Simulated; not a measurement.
# ZrB4C2: what a guessed cell relaxes into

Where does this trial cell of ZrB4C2 go when cell and atoms are let free?

Program: an electronic-structure code. Level of theory: DFT PBE, scalar-relativistic, plane waves, PAW. These are calculated values, not measurements.

### Step 1. The starting structure

It takes space group F-43m (No. 216, cubic). The conventional cell has a = 6.943 Å, b = 6.943 Å, c = 6.943 Å, α = 90.00°, β = 90.00°, γ = 90.00°. Around Zr (site symmetry -43m) lie 12 B at 2.85 Å and 4 C at 3.01 Å. Around B (site symmetry 3m) lie 1 C at 1.27 Å. C (site symmetry -43m) has 4 B at 1.74 Å as nearest neighbours. C (site symmetry -43m) is surrounded by 4 B at 1.27 Å.

Structure file:

```
Zr B C
1.0
     0.00000    3.47135    3.47135
     3.47135    0.00000    3.47135
     3.47135    3.47135    0.00000
Zr B C
1 4 2
Direct
  0.00000 0.00000 0.00000
  0.35541 0.35541 0.35541
  0.35541 0.35541 0.93378
  0.35541 0.93378 0.35541
  0.93378 0.35541 0.35541
  0.50000 0.50000 0.50000
  0.25000 0.25000 0.25000
```

The cell is invented: random cell by space group and Wyckoff sites (F-43m, No. 216). Its size is a rough estimate.

### Step 2. A first look at the guess

Input file input.yaml:

```yaml
crystal:
  lattice:
    - [0.0, 3.4713453, 3.4713453]
    - [3.4713453, 0.0, 3.4713453]
    - [3.4713453, 3.4713453, 0.0]
  atoms:
    - { symbol: Zr, position: [0.0, 0.0, 0.0] }
    - { symbol: B, position: [0.35540605, 0.35540605, 0.35540605] }
    - { symbol: B, position: [0.35540605, 0.35540605, 0.93378186] }
    - { symbol: B, position: [0.35540605, 0.93378186, 0.35540605] }
    - { symbol: B, position: [0.93378186, 0.35540605, 0.35540605] }
    - { symbol: C, position: [0.5, 0.5, 0.5] }
    - { symbol: C, position: [0.25, 0.25, 0.25] }
basis:
  ecutwfc: 420
kpoints:
  mp_grid: { grid: [4, 4, 4] }
hamiltonian:
  xc: pbe
scf:
  occupations: { method: gaussian, width: 0.1 }
  lower_state_search: "off"
output:
  forces: true
  stress: true
  eigenvalues: true
```

Launch:

```
dft run input.yaml --threads 1 --pin off --max-ram 2048MiB --backend cpu --events-out ev --progress --plain --runs-dir out
```

What it wrote (excerpt; [...] marks lines left out):

```text
Warning: RAYON_NUM_THREADS=1 ignored (pool sized by the plan → 1); use --threads N
[...]
Pseudopotentials: kind: paw
Pseudopotential: Zr, paw, valence charge 12, recommended cutoff 420 eV (normal), Zr.paw
Pseudopotential: B, paw, valence charge 3, recommended cutoff 420 eV (normal), B.paw
Pseudopotential: C, paw, valence charge 4, recommended cutoff 420 eV (normal), C.paw
Functional definition: PBE
[...]
Crystal: 7 atoms, lattice volume = 83.661 Å³
Basis set: ecut = 420 eV, 1639 PW (Γ), exchange–correlation on 72×72×72 points (8 copies of the dense FFT grid, shifted against one another)
Bands: 23, of which v1, the nominal top of the filled ones, is band 16 counted from 1 (15 counted from 0)
Symmetry: 24 space group operations
[...]
E sigma→0 (E₀):  -5293.583593 eV
Entropy (-TS):   -0.058049 eV (-8.293 meV/atom)
Fermi energy:    8.818092 eV
[...]
--- Forces (eV/Å), atoms counted from 1 ---
  atom   1  Zr     0.00000000    -0.00000000     0.00000000
  atom   2  B      9.41162259     9.41162259     9.41162259
  atom   3  B     -9.41162259    -9.41162259     9.41162259
  atom   4  B     -9.41162259     9.41162259    -9.41162259
  atom   5  B      9.41162259    -9.41162259    -9.41162259
  atom   6  C     -0.00000000     0.00000000     0.00000000
  atom   7  C      0.00000000    -0.00000000    -0.00000000
[...]
--- Stress (GPa, compression-positive) ---
       27.555248      -0.000000       0.000000
       -0.000000      27.555248      -0.000000
        0.000000      -0.000000      27.555248
  P = ⅓ Tr σ = 27.5552 GPa (275.552 kbar)
--- Band table (eV; the first three rows and the last of 8) ---
[... band rows left out ...]
[...]
```

Wall time 2.2 s (1 thread of Arm Neoverse V2, shared host); peak memory 0.3 GiB.

The probe gives pressure 27.6 GPa, largest force 16.30 eV/Å, gap on this mesh none (metal). A guess like this is first relaxed loosely on the coarse mesh.

[end of part 1 of 3]
